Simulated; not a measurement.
# K2Te3: one candidate structure, part 2 of 3

Aim: relax K2Te3 from this start, A-type sesquioxide type (P-3m1, No. 164), and see where it ends.

DFT PBE, scalar-relativistic, plane waves, PAW. Earlier steps stand in the parts before.

### 3 Coarse relaxation

input.yaml

```yaml
crystal:
  lattice:
    - [5.1971588251, 0.0, 0.0]
    - [-2.5985794125, 4.50087157, 0.0]
    - [0.0, 0.0, 8.0859349232]
  atoms:
    - { symbol: K, position: [0.3333333333, 0.6666666667, 0.245] }
    - { symbol: K, position: [0.6666666667, 0.3333333333, 0.755] }
    - { symbol: Te, position: [0.0, 0.0, 0.0] }
    - { symbol: Te, position: [0.3333333333, 0.6666666667, 0.645] }
    - { symbol: Te, position: [0.6666666667, 0.3333333333, 0.355] }
basis:
  ecutwfc: 420
kpoints:
  mp_grid: { grid: [6, 6, 2] }
hamiltonian:
  xc: pbe
scf:
  occupations: { method: gaussian, width: 0.1 }
  lower_state_search: "off"
output:
  forces: true
  stress: true
  eigenvalues: true
relax:
  adjacent_minimum: "off"
  f_tol: 0.04
  max_steps: 70
  cell: { stress_tol: 0.4 }
```

Run with:

```bash
> dft run input.yaml --threads 1 --pin off --max-ram 2560MiB --backend cpu --events-out ev --progress --plain --runs-dir out
```

What it wrote:

```text
Warning: RAYON_NUM_THREADS=1 ignored (pool sized by the plan → 1); use --threads N
Engine: dft, aarch64-unknown-linux-gnu
Pseudopotentials: kind: paw
Pseudopotential: K, paw, valence charge 9, recommended cutoff 420 eV (normal), K.paw
Pseudopotential: Te, paw, valence charge 16, recommended cutoff 420 eV (normal), Te.paw
Functional definition: PBE
  parameter kappa = 0.804
  parameter beta = 0.06672455060314922
  exchange = pbe_x(kappa = kappa, mu = beta*pi^2/3)
  correlation = pbe_c(beta = beta)
Crystal: 5 atoms, lattice volume = 189.144 Å³
Basis set: ecut = 420 eV, 3669 PW (Γ), exchange–correlation on 72×72×120 points (8 copies of the dense FFT grid, shifted against one another)
Bands: 40, of which v1, the nominal top of the filled ones, is band 33 counted from 1 (32 counted from 0)
Symmetry: 12 space group operations
Space group: P-3m1 (ITA 164), of the structure as read, at distance tolerance 5.7e-5 Å
k-points: 14 of 72
Non-local potential: K, projectors of the file, l = 0: 3, l = 1: 2, l = 2: 2
Non-local potential: Te, projectors of the file, l = 0: 2, l = 1: 2, l = 2: 2, l = 3: 2
PAW form: soft (Blöchl's): semilocal exchange-correlation on the pseudo side does not see the compensation charge
PAW one-centre angular grid: K, 110 points (default); XC on 64 Gauss nodes
PAW one-centre angular grid: Te, 590 points (default); XC on 64 Gauss nodes
Initial density: superposition of atomic densities (neutral atoms: chi_scale 0, normalization atom), corrected by the library's trained network
Initial wavefunctions: pseudopotential atomic-orbital guess
Functional: x = pbe(κ = 0.804, μ = 0.2195149727645171), c = pbe(β = 0.06672455060314922)
SCF iter   1: F=—  HF=-24015.781412 eV  |F-HF|=—  |Δ(HF+E_count)|=         —  Δρ=1.66e-3  dr2=2.58e-2  ethr=1.77e-3  ⟨swp⟩=7.9  Hψ=2451  notcnv=0  defer=5
preconditioner: auto → LDOS  [metal: Δε(μ)=0.057 eV  Ē_g=11.265 eV  σ=0.100 eV  W_gap=0.30  n_scr=34 (ndim 8)  ℏωp=15.3 eV  f_vac=0.073  D(μ)=7.40/eV (n_scr^D=54)  β→1.0]
SCF iter   2: F=—  HF=-24015.777382 eV  |F-HF|=—  |Δ(HF+E_count)|=   4.03e-3  Δρ=9.74e-4  dr2=1.65e-3  ethr=3.90e-5  ⟨swp⟩=2.0  Hψ=1123  notcnv=0  defer=10
SCF iter   3: F=—  HF=-24015.777078 eV  |F-HF|=—  |Δ(HF+E_count)|=   3.04e-4  Δρ=3.92e-4  dr2=6.72e-4  ethr=2.50e-6  ⟨swp⟩=2.0  Hψ=1012  notcnv=0  defer=10
SCF iter   4: F=—  HF=-24015.776974 eV  |F-HF|=—  |Δ(HF+E_count)|=   1.04e-4  Δρ=1.40e-4  dr2=8.39e-5  ethr=1.02e-6  ⟨swp⟩=2.1  Hψ=994  notcnv=0  defer=10
SCF iter   5: F=—  HF=-24015.776988 eV  |F-HF|=—  |Δ(HF+E_count)|=   1.36e-5  Δρ=4.46e-5  dr2=7.79e-6  ethr=1.27e-7  ⟨swp⟩=2.6  Hψ=1019  notcnv=0  defer=10
SCF iter   6: F=—  HF=-24015.776987 eV  |F-HF|=—  |Δ(HF+E_count)|=   1.12e-6  Δρ=8.38e-6  dr2=1.75e-7  ethr=1.18e-8  ⟨swp⟩=2.9  Hψ=1075  notcnv=0  defer=10
SCF iter   7: F=-24015.776987 eV  HF=-24015.776987 eV  |F-HF|=6.01e-8  |Δ(HF+E_count)|=   5.52e-8  Δρ=4.09e-6  dr2=7.59e-8  ethr=1.52e-10  ⟨swp⟩=12.4  Hψ=2745  notcnv=0
SCF 1 converged in 7 iterations: F = -24015.776987 eV  dr2 = 7.59e-8
relax step   1: F+E_penalty+E_count = -24015.77698666 eV  Δ(F+E_penalty+E_count) = +0.000e0 eV  max|allowed force component| = 1.049e0 eV/Å  Δτ_max = 0.0000 Å  P = +2.192 GPa  Ω = 189.144 Å³  (7 SCF iters, dr2 threshold 1.00e-7 eV, accepted)
Crystal: 5 atoms, lattice volume = 195.357 Å³
Basis set: ecut = 420 eV, 3765 PW (Γ), exchange–correlation on 72×72×120 points (8 copies of the dense FFT grid, shifted against one another)
Initial density: handed on by an earlier stage of this run
Initial wavefunctions: those handed on with the density
iter 1 solved again at ethr=2.08e-3 eV; its pass at ethr=3.10e-3 eV (dr2=1.37e0 eV) is discarded
SCF iter   1: F=—  HF=-24016.458132 eV  |F-HF|=—  |Δ(HF+E_count)|=         —  Δρ=1.15e-2  dr2=1.38e0  ethr=2.08e-3  ⟨swp⟩=1.6  Hψ=2835  notcnv=0
preconditioner: auto → LDOS  [metal: Δε(μ)=0.035 eV  Ē_g=11.215 eV  σ=0.100 eV  W_gap=0.20  n_scr=34 (ndim 8)  ℏωp=15.0 eV  f_vac=0.067  D(μ)=8.73/eV (n_scr^D=96)  β→1.0]
SCF iter   2: F=—  HF=-24016.310254 eV  |F-HF|=—  |Δ(HF+E_count)|=   1.48e-1  Δρ=9.31e-3  dr2=1.76e-1  ethr=2.08e-3  ⟨swp⟩=3.6  Hψ=1002  notcnv=0  defer=1
SCF iter   3: F=—  HF=-24016.262362 eV  |F-HF|=—  |Δ(HF+E_count)|=   4.79e-2  Δρ=3.67e-3  dr2=7.89e-2  ethr=2.67e-4  ⟨swp⟩=2.4  Hψ=994  notcnv=0  defer=13
SCF iter   4: F=—  HF=-24016.251613 eV  |F-HF|=—  |Δ(HF+E_count)|=   1.07e-2  Δρ=1.42e-3  dr2=1.31e-2  ethr=1.20e-4  ⟨swp⟩=1.0  Hψ=556  notcnv=0  defer=13
SCF iter   5: F=—  HF=-24016.249710 eV  |F-HF|=—  |Δ(HF+E_count)|=   1.90e-3  Δρ=3.59e-4  dr2=4.47e-4  ethr=1.99e-5  ⟨swp⟩=2.0  Hψ=631  notcnv=0  defer=13
SCF iter   6: F=—  HF=-24016.249767 eV  |F-HF|=—  |Δ(HF+E_count)|=   5.70e-5  Δρ=1.27e-4  dr2=4.60e-5  ethr=6.77e-7  ⟨swp⟩=2.0  Hψ=1032  notcnv=0  defer=13
SCF iter   7: F=—  HF=-24016.249770 eV  |F-HF|=—  |Δ(HF+E_count)|=   2.46e-6  Δρ=4.68e-5  dr2=2.04e-5  ethr=6.98e-8  ⟨swp⟩=2.0  Hψ=1014  notcnv=0  defer=13
SCF iter   8: F=—  HF=-24016.249769 eV  |F-HF|=—  |Δ(HF+E_count)|=   1.30e-6  Δρ=1.27e-5  dr2=1.39e-6  ethr=3.09e-8  ⟨swp⟩=1.8  Hψ=571  notcnv=0  defer=13
SCF iter   9: F=-24016.249769 eV  HF=-24016.249769 eV  |F-HF|=2.32e-8  |Δ(HF+E_count)|=   3.53e-8  Δρ=3.71e-6  dr2=5.55e-8  ethr=7.58e-10  ⟨swp⟩=10.2  Hψ=2575  notcnv=0
SCF 2 converged in 9 iterations: F = -24016.249769 eV  dr2 = 5.55e-8
relax step   2: F+E_penalty+E_count = -24016.24976862 eV  Δ(F+E_penalty+E_count) = -4.728e-1 eV  max|allowed force component| = 5.979e-1 eV/Å  Δτ_max = 0.1989 Å  P = +0.656 GPa  Ω = 195.357 Å³  energy of the carried Pulay correction = -4.596e-4 eV  (9 SCF iters, dr2 threshold 5.00e-7 eV, accepted)
Crystal: 5 atoms, lattice volume = 196.380 Å³
Basis set: ecut = 420 eV, 3801 PW (Γ), exchange–correlation on 72×72×120 points (8 copies of the dense FFT grid, shifted against one another)
iter 1 solved again at ethr=2.12e-3 eV; its pass at ethr=3.10e-3 eV (dr2=1.40e0 eV) is discarded
SCF iter   1: F=—  HF=-24016.730496 eV  |F-HF|=—  |Δ(HF+E_count)|=         —  Δρ=1.19e-2  dr2=1.41e0  ethr=2.12e-3  ⟨swp⟩=1.6  Hψ=2885  notcnv=0
preconditioner: auto → LDOS  [metal: Δε(μ)=0.010 eV  Ē_g=11.215 eV  σ=0.100 eV  W_gap=0.05  n_scr=34 (ndim 8)  ℏωp=15.0 eV  f_vac=0.066  D(μ)=10.08/eV (n_scr^D=96)  β→1.0]
SCF iter   2: F=—  HF=-24016.572417 eV  |F-HF|=—  |Δ(HF+E_count)|=   1.58e-1  Δρ=9.36e-3  dr2=2.28e-1  ethr=2.12e-3  ⟨swp⟩=3.6  Hψ=994  notcnv=0  defer=1
SCF iter   3: F=—  HF=-24016.528142 eV  |F-HF|=—  |Δ(HF+E_count)|=   4.43e-2  Δρ=4.70e-3  dr2=1.02e-1  ethr=3.46e-4  ⟨swp⟩=2.2  Hψ=992  notcnv=0  defer=14
SCF iter   4: F=—  HF=-24016.508088 eV  |F-HF|=—  |Δ(HF+E_count)|=   2.01e-2  Δρ=6.17e-4  dr2=1.04e-3  ethr=1.54e-4  ⟨swp⟩=2.0  Hψ=667  notcnv=0  defer=14
SCF iter   5: F=—  HF=-24016.508620 eV  |F-HF|=—  |Δ(HF+E_count)|=   5.32e-4  Δρ=2.94e-4  dr2=2.84e-4  ethr=1.58e-6  ⟨swp⟩=2.3  Hψ=856  notcnv=0  defer=14
SCF iter   6: F=—  HF=-24016.508792 eV  |F-HF|=—  |Δ(HF+E_count)|=   1.72e-4  Δρ=1.15e-4  dr2=4.26e-5  ethr=4.30e-7  ⟨swp⟩=2.0  Hψ=701  notcnv=0  defer=14
SCF iter   7: F=—  HF=-24016.508792 eV  |F-HF|=—  |Δ(HF+E_count)|=   8.49e-8  Δρ=4.44e-5  dr2=5.18e-6  ethr=6.46e-8  ⟨swp⟩=2.0  Hψ=1010  notcnv=0  defer=14
SCF iter   8: F=—  HF=-24016.508792 eV  |F-HF|=—  |Δ(HF+E_count)|=   2.39e-7  Δρ=1.51e-5  dr2=6.41e-7  ethr=7.85e-9  ⟨swp⟩=2.0  Hψ=1015  notcnv=0  defer=14
SCF iter   9: F=-24016.508792 eV  HF=-24016.508792 eV  |F-HF|=2.59e-8  |Δ(HF+E_count)|=   2.37e-7  Δρ=3.73e-6  dr2=4.44e-8  ethr=7.58e-10  ⟨swp⟩=11.4  Hψ=2616  notcnv=0
SCF 3 converged in 9 iterations: F = -24016.508792 eV  dr2 = 4.44e-8
relax step   3: F+E_penalty+E_count = -24016.50879206 eV  Δ(F+E_penalty+E_count) = -2.590e-1 eV  max|allowed force component| = 3.105e-1 eV/Å  Δτ_max = 0.1953 Å  P = +0.066 GPa  Ω = 196.380 Å³  energy of the carried Pulay correction = -5.339e-4 eV  (9 SCF iters, dr2 threshold 5.00e-7 eV, accepted)
[... from here on, the SCF cycles and remarks between the steps are left out ...]
relax step   4: F+E_penalty+E_count = -24016.71957337 eV  Δ(F+E_penalty+E_count) = -2.108e-1 eV  max|allowed force component| = 4.884e-1 eV/Å  Δτ_max = 0.1950 Å  P = -0.024 GPa  Ω = 194.637 Å³  energy of the carried Pulay correction = -4.071e-4 eV  (9 SCF iters, dr2 threshold 5.00e-7 eV, accepted)
relax step   5: F+E_penalty+E_count = -24016.97427918 eV  Δ(F+E_penalty+E_count) = -2.547e-1 eV  max|allowed force component| = 5.428e-1 eV/Å  Δτ_max = 0.1915 Å  P = +0.159 GPa  Ω = 193.183 Å³  energy of the carried Pulay correction = -3.005e-4 eV  (8 SCF iters, dr2 threshold 5.00e-7 eV, accepted)
relax step   6: F+E_penalty+E_count = -24017.14413703 eV  Δ(F+E_penalty+E_count) = -1.699e-1 eV  max|allowed force component| = 3.214e-1 eV/Å  Δτ_max = 0.1944 Å  P = +0.608 GPa  Ω = 193.063 Å³  energy of the carried Pulay correction = -2.917e-4 eV  (9 SCF iters, dr2 threshold 5.00e-7 eV, accepted)
relax step   7: F+E_penalty+E_count = -24017.31241452 eV  Δ(F+E_penalty+E_count) = -1.683e-1 eV  max|allowed force component| = 1.663e-1 eV/Å  Δτ_max = 0.0971 Å  P = +0.828 GPa  Ω = 196.846 Å³  energy of the carried Pulay correction = -5.676e-4 eV  (7 SCF iters, dr2 threshold 5.00e-7 eV, accepted)
relax step   8: F+E_penalty+E_count = -24017.46225820 eV  Δ(F+E_penalty+E_count) = -1.498e-1 eV  max|allowed force component| = 3.121e-2 eV/Å  Δτ_max = 0.0871 Å  P = +1.018 GPa  Ω = 201.603 Å³  energy of the carried Pulay correction = -9.070e-4 eV  (7 SCF iters, dr2 threshold 5.00e-7 eV, accepted)
relax step   9: F+E_penalty+E_count = -24017.59276914 eV  Δ(F+E_penalty+E_count) = -1.305e-1 eV  max|allowed force component| = 4.457e-2 eV/Å  Δτ_max = 0.0511 Å  P = +0.889 GPa  Ω = 206.940 Å³  energy of the carried Pulay correction = -1.278e-3 eV  (7 SCF iters, dr2 threshold 5.00e-7 eV, accepted)
relax step  10: F+E_penalty+E_count = -24017.70285267 eV  Δ(F+E_penalty+E_count) = -1.101e-1 eV  max|allowed force component| = 8.072e-2 eV/Å  Δτ_max = 0.0502 Å  P = +0.766 GPa  Ω = 212.794 Å³  energy of the carried Pulay correction = -1.674e-3 eV  (8 SCF iters, dr2 threshold 5.00e-7 eV, accepted)
relax step  11: F+E_penalty+E_count = -24017.78282535 eV  Δ(F+E_penalty+E_count) = -7.997e-2 eV  max|allowed force component| = 4.956e-2 eV/Å  Δτ_max = 0.0680 Å  P = +0.464 GPa  Ω = 217.670 Å³  energy of the carried Pulay correction = -1.995e-3 eV  (9 SCF iters, dr2 threshold 5.00e-7 eV, accepted)
relax step  12: F+E_penalty+E_count = -24017.80218999 eV  Δ(F+E_penalty+E_count) = -1.936e-2 eV  max|allowed force component| = 1.852e-1 eV/Å  Δτ_max = 0.0529 Å  P = -0.007 GPa  Ω = 226.080 Å³  energy of the carried Pulay correction = -2.531e-3 eV  (8 SCF iters, dr2 threshold 5.00e-7 eV, accepted)
relax step  13: F+E_penalty+E_count = -24017.80863592 eV  Δ(F+E_penalty+E_count) = -6.446e-3 eV  max|allowed force component| = 1.356e-2 eV/Å  Δτ_max = 0.0266 Å  P = +0.041 GPa  Ω = 224.143 Å³  energy of the carried Pulay correction = -2.410e-3 eV  (5 SCF iters, dr2 threshold 5.00e-7 eV, accepted)
relax step  14: F+E_penalty+E_count = -24017.84535296 eV  Δ(F+E_penalty+E_count) = -3.672e-2 eV  max|allowed force component| = 1.395e-2 eV/Å  Δτ_max = 0.0000 Å  P = +0.334 GPa  Ω = 224.143 Å³  stress off target by 8.21e-1 GPa  SCF on the basis re-selected at this cell (its energy is not comparable with the rows above)  (7 SCF iters)
relax step  15: F+E_penalty+E_count = -24017.86636449 eV  Δ(F+E_penalty+E_count) = -2.101e-2 eV  max|allowed force component| = 1.852e-2 eV/Å  Δτ_max = 0.0114 Å  P = +0.167 GPa  Ω = 228.770 Å³  energy of the carried Pulay correction = -2.807e-4 eV  (7 SCF iters, dr2 threshold 5.00e-7 eV, accepted)
relax step  16: F+E_penalty+E_count = -24017.87627258 eV  Δ(F+E_penalty+E_count) = -9.908e-3 eV  max|allowed force component| = 3.498e-2 eV/Å  Δτ_max = 0.0187 Å  P = +0.102 GPa  Ω = 234.214 Å³  energy of the carried Pulay correction = -6.131e-4 eV  (7 SCF iters, dr2 threshold 5.00e-7 eV, accepted)
iter 1 solved again at ethr=4.42e-7 eV; its pass at ethr=3.10e-3 eV (dr2=2.91e-4 eV) is discarded
SCF iter   1: F=—  HF=-24017.870926 eV  |F-HF|=—  |Δ(HF+E_count)|=         —  Δρ=1.94e-4  dr2=8.25e-6  ethr=4.42e-7  ⟨swp⟩=3.2  Hψ=3941  notcnv=0
preconditioner: auto → LDOS  [metal: Δε(μ)=0.029 eV  Ē_g=11.163 eV  σ=0.100 eV  W_gap=0.16  n_scr=36 (ndim 8)  ℏωp=13.7 eV  f_vac=0.201  D(μ)=6.01/eV (n_scr^D=36)  β→1.0]
SCF iter   2: F=—  HF=-24017.876841 eV  |F-HF|=—  |Δ(HF+E_count)|=   5.91e-3  Δρ=1.75e-5  dr2=3.55e-6  ethr=1.25e-8  ⟨swp⟩=3.1  Hψ=1231  notcnv=0
SCF iter   3: F=—  HF=-24017.876830 eV  |F-HF|=—  |Δ(HF+E_count)|=   1.07e-5  Δρ=8.21e-6  dr2=3.02e-7  ethr=5.38e-9  ⟨swp⟩=2.2  Hψ=654  notcnv=0
SCF iter   4: F=—  HF=-24017.876836 eV  |F-HF|=—  |Δ(HF+E_count)|=   5.86e-6  Δρ=4.02e-6  dr2=9.72e-8  ethr=4.57e-10  ⟨swp⟩=2.0  Hψ=790  notcnv=0
SCF iter   5: F=—  HF=-24017.876836 eV  |F-HF|=—  |Δ(HF+E_count)|=   1.21e-8  Δρ=1.04e-6  dr2=5.78e-9  ethr=1.47e-10  ⟨swp⟩=2.0  Hψ=771  notcnv=0
SCF iter   6: F=-24017.876836 eV  HF=-24017.876836 eV  |F-HF|=7.69e-9  |Δ(HF+E_count)|=   5.69e-9  Δρ=4.11e-7  dr2=8.41e-10  ethr=4.85e-12  ⟨swp⟩=6.5  Hψ=2173  notcnv=0
SCF 17 converged in 6 iterations: F = -24017.876836 eV  dr2 = 8.41e-10
relax step  17: F+E_penalty+E_count = -24017.87683585 eV  Δ(F+E_penalty+E_count) = -5.633e-4 eV  max|allowed force component| = 3.481e-2 eV/Å  Δτ_max = 0.0000 Å  P = +0.101 GPa  Ω = 234.214 Å³  stress off target by 1.05e-1 GPa  SCF on the basis re-selected at this cell (its energy is not comparable with the rows above)  (6 SCF iters)
basis re-selected at this cell: Δ(F+E_penalty+E_count) = -5.633e-4 eV, ΔP = -0.001 GPa vs the last step (what re-selecting the basis moved, of the pressure what is left beyond the Pulay correction that the steps carried, after the strain that the cell walked since its last selection, with what the two solves' SCF thresholds leave and, on support functions, any second-order correction that the steps lacked; it is no measure of the basis error at this ecutwfc). This SCF's stress stands 1.05e-1 GPa from its target on what of the cell is left free (relax.cell.stress_tol is 4.00e-1 GPa) and its largest allowed force component is 3.48e-2 eV/Å (relax.f_tol is 4.00e-2 eV/Å): within both
SCF converged after 6 iterations
Free energy (F): -24017.876836 eV
Harris-Foulkes:  -24017.876836 eV  (|F-HF|=7.69e-9)
Internal energy: -24017.846769 eV  (E = F + TS)
E sigma→0 (E₀):  -24017.861802 eV
Entropy (-TS):   -0.030067 eV (-6.013 meV/atom)
Fermi energy:    3.640245 eV
--- Per-component energies (eV) ---
  E_band       = -1217.574529
  E_kinetic    = 1047.656059
  E_local      = -6711.492884  (includes V_loc(G=0)·N_el)
  E_nonlocal   = -905.292965
  E_hartree    = 3594.462372
  E_xc         = -641.604750
  E_vxc        = -639.781041  (∫ρ·V_xc dr)
  E_paw        = -15550.508086  (= ΣΔE_a)
  E_vpaw       = -1197.588552  (= ΣTr[D̂ρ^β])
  E_aug_tail   = -0.000607  (compensation charges beyond the density's cutoff)
  E_ewald      = -4851.065907
  E_smearing   = -0.030067  (= −TS)
  E_closure    = -0.000000  (closes the sum)
  Σ components = -24017.876836   (vs F -24017.876836, Δ=0.00e0)
--- Forces (eV/Å), atoms counted from 1 ---
  atom   1  K      0.00000000    -0.00000000     0.01479238
  atom   2  K     -0.00000000     0.00000000    -0.01479238
  atom   3  Te     0.00000000    -0.00000000     0.00000000
  atom   4  Te     0.00000000    -0.00000000     0.03480858
  atom   5  Te    -0.00000000     0.00000000    -0.03480858
  max |Σ_I F_I| component: 2.31e-18 eV/Å
--- Stress (GPa, compression-positive) ---
        0.104888       0.000000       0.000000
        0.000000       0.104888      -0.000000
        0.000000      -0.000000       0.092211
  P = ⅓ Tr σ = 0.1007 GPa (1.007 kbar)
--- Band table (eV; the first three rows and the last of 14) ---
  k-point 0: bands = ["-33.7717", "-33.7717", "-33.7384", "-33.7384", "-33.5654", "-33.5654", "-33.5592", "-33.5592", "-33.5157", "-33.4886", "-31.0637", "-31.0637", "-31.0351", "-31.0351", "-31.0220", "-26.1040", "-26.1011", "-9.7079", "-9.6068", "-9.5952", "-9.5952", "-9.5892", "-9.5892", "-9.0729", "-5.4330", "-5.2265", "-0.1287", "-0.1287", "0.5263", "3.0163", "3.0787", "3.4147", "3.4147", "3.7170", "3.7170", "6.2112", "8.1364", "8.9620", "9.1120", "9.1120"]
  k-point 1: bands = ["-33.7717", "-33.7717", "-33.7384", "-33.7384", "-33.5654", "-33.5654", "-33.5592", "-33.5592", "-33.5157", "-33.4886", "-31.0637", "-31.0637", "-31.0351", "-31.0351", "-31.0220", "-26.1040", "-26.1011", "-9.6686", "-9.6523", "-9.5951", "-9.5951", "-9.5893", "-9.5893", "-9.0660", "-5.4348", "-5.2262", "-0.1288", "-0.1288", "0.5549", "2.6709", "3.3652", "3.4266", "3.4266", "3.7034", "3.7034", "7.0060", "7.2896", "8.6458", "9.0182", "9.0715"]
  k-point 2: bands = ["-33.7759", "-33.7724", "-33.7375", "-33.7338", "-33.5667", "-33.5657", "-33.5604", "-33.5592", "-33.5126", "-33.4893", "-31.0637", "-31.0636", "-31.0351", "-31.0351", "-31.0220", "-26.1036", "-26.1010", "-9.6924", "-9.6128", "-9.6025", "-9.5994", "-9.5963", "-9.5884", "-8.9348", "-5.8040", "-5.1956", "-0.3162", "-0.1518", "0.9987", "2.6821", "3.0970", "3.3726", "3.6145", "3.6444", "3.8784", "6.6007", "8.2826", "8.4513", "8.7689", "8.8124"]
  k-point 13: bands = ["-33.7919", "-33.7549", "-33.7549", "-33.7162", "-33.5672", "-33.5672", "-33.5670", "-33.5593", "-33.4973", "-33.4973", "-31.0636", "-31.0636", "-31.0351", "-31.0351", "-31.0219", "-26.1014", "-26.1014", "-9.6481", "-9.6400", "-9.6400", "-9.6034", "-9.5992", "-9.5992", "-7.6872", "-7.6872", "-5.0868", "-1.2592", "1.0459", "1.0459", "2.9943", "2.9943", "3.3122", "3.3122", "3.3862", "5.3849", "7.6838", "7.9268", "7.9268", "8.1354", "9.2407"]
--- Relaxed structure (15 steps of the walk, 15 accepted, 2 SCFs on fresh bases) ---
  F+E_penalty+E_count = -24017.87683585 eV   max|allowed force component| = 3.481e-2 eV/Å   (the final SCF, on the basis selected at the relaxed cell)
  cell:  # Å, volume = 234.2136 Å³
    - [5.120897017258118, -2.844391437036808e-11, 7.523031770818375e-17]
    - [-2.5604485086044257, 4.4348269071237105, -7.523031770818375e-17]
    - [1.170461541992649e-16, -6.757662863542287e-17, 10.31310197422221]
  atoms:
    - { symbol: K, position: [0.3333333333333333, 0.6666666666666666, 0.17047599259312834] }
    - { symbol: K, position: [0.6666666666666666, 0.3333333333333333, 0.8295240074068715] }
    - { symbol: Te, position: [2.9362925903752476e-35, 1.3407582061658917e-34, -2.1453591853671409e-19] }
    - { symbol: Te, position: [0.3333333333333333, 0.6666666666666666, 0.5324786519678354] }
    - { symbol: Te, position: [0.6666666666666666, 0.3333333333333333, 0.4675213480321645] }
```

Wall time 2 min (1 thread of Arm Neoverse V1, shared host); peak memory 0.48 GiB.

The steps of the relaxation:

| step | E - E(step 1) (eV/cell) | largest force component (eV/Å) | pressure (GPa) | volume (Å³) |
| --- | --- | --- | --- | --- |
| 1 | 0.0000 | 1.0490 | 2.19 | 189.14 |
| 2 | -0.4728 | 0.5979 | 0.66 | 195.36 |
| 3 | -0.7318 | 0.3105 | 0.07 | 196.38 |
| 4 | -0.9426 | 0.4884 | -0.02 | 194.64 |
| 5 | -1.1973 | 0.5428 | 0.16 | 193.18 |
| 6 | -1.3671 | 0.3214 | 0.61 | 193.06 |
| 7 | -1.5354 | 0.1663 | 0.83 | 196.85 |
| 8 | -1.6853 | 0.0312 | 1.02 | 201.60 |
| 9 | -1.8158 | 0.0446 | 0.89 | 206.94 |
| 10 | -1.9259 | 0.0807 | 0.77 | 212.79 |
| 11 | -2.0058 | 0.0496 | 0.46 | 217.67 |
| 12 | -2.0252 | 0.1852 | -0.01 | 226.08 |
| 13 | -2.0316 | 0.0136 | 0.04 | 224.14 |
| 14 | -2.0684 | 0.0139 | 0.33 | 224.14 |
| 15 | -2.0894 | 0.0185 | 0.17 | 228.77 |
| 16 | -2.0993 | 0.0350 | 0.10 | 234.21 |
| 17 | -2.0998 | 0.0348 | 0.10 | 234.21 |

Step 1 is the start. Steps 14, 17 each repeat the geometry before them on a plane-wave basis chosen anew, so the energy can jump there without any move.

|  | before | after | change |
| --- | --- | --- | --- |
| a (Å) | 5.197 | 5.121 | -1.5 % |
| b (Å) | 5.197 | 5.121 | -1.5 % |
| c (Å) | 8.086 | 10.313 | +27.5 % |
| volume (Å³/atom) | 37.83 | 46.84 | +23.8 % |
| shortest distance (Å) | 3.130 | 3.031 | -3.1 % |
| space group (0.01 Å) | P-3m1 | P-3m1 | same |

Forces and stress were held to the start's 12 operations: a distortion of lower symmetry was not tested.

[end of part 2 of 3]
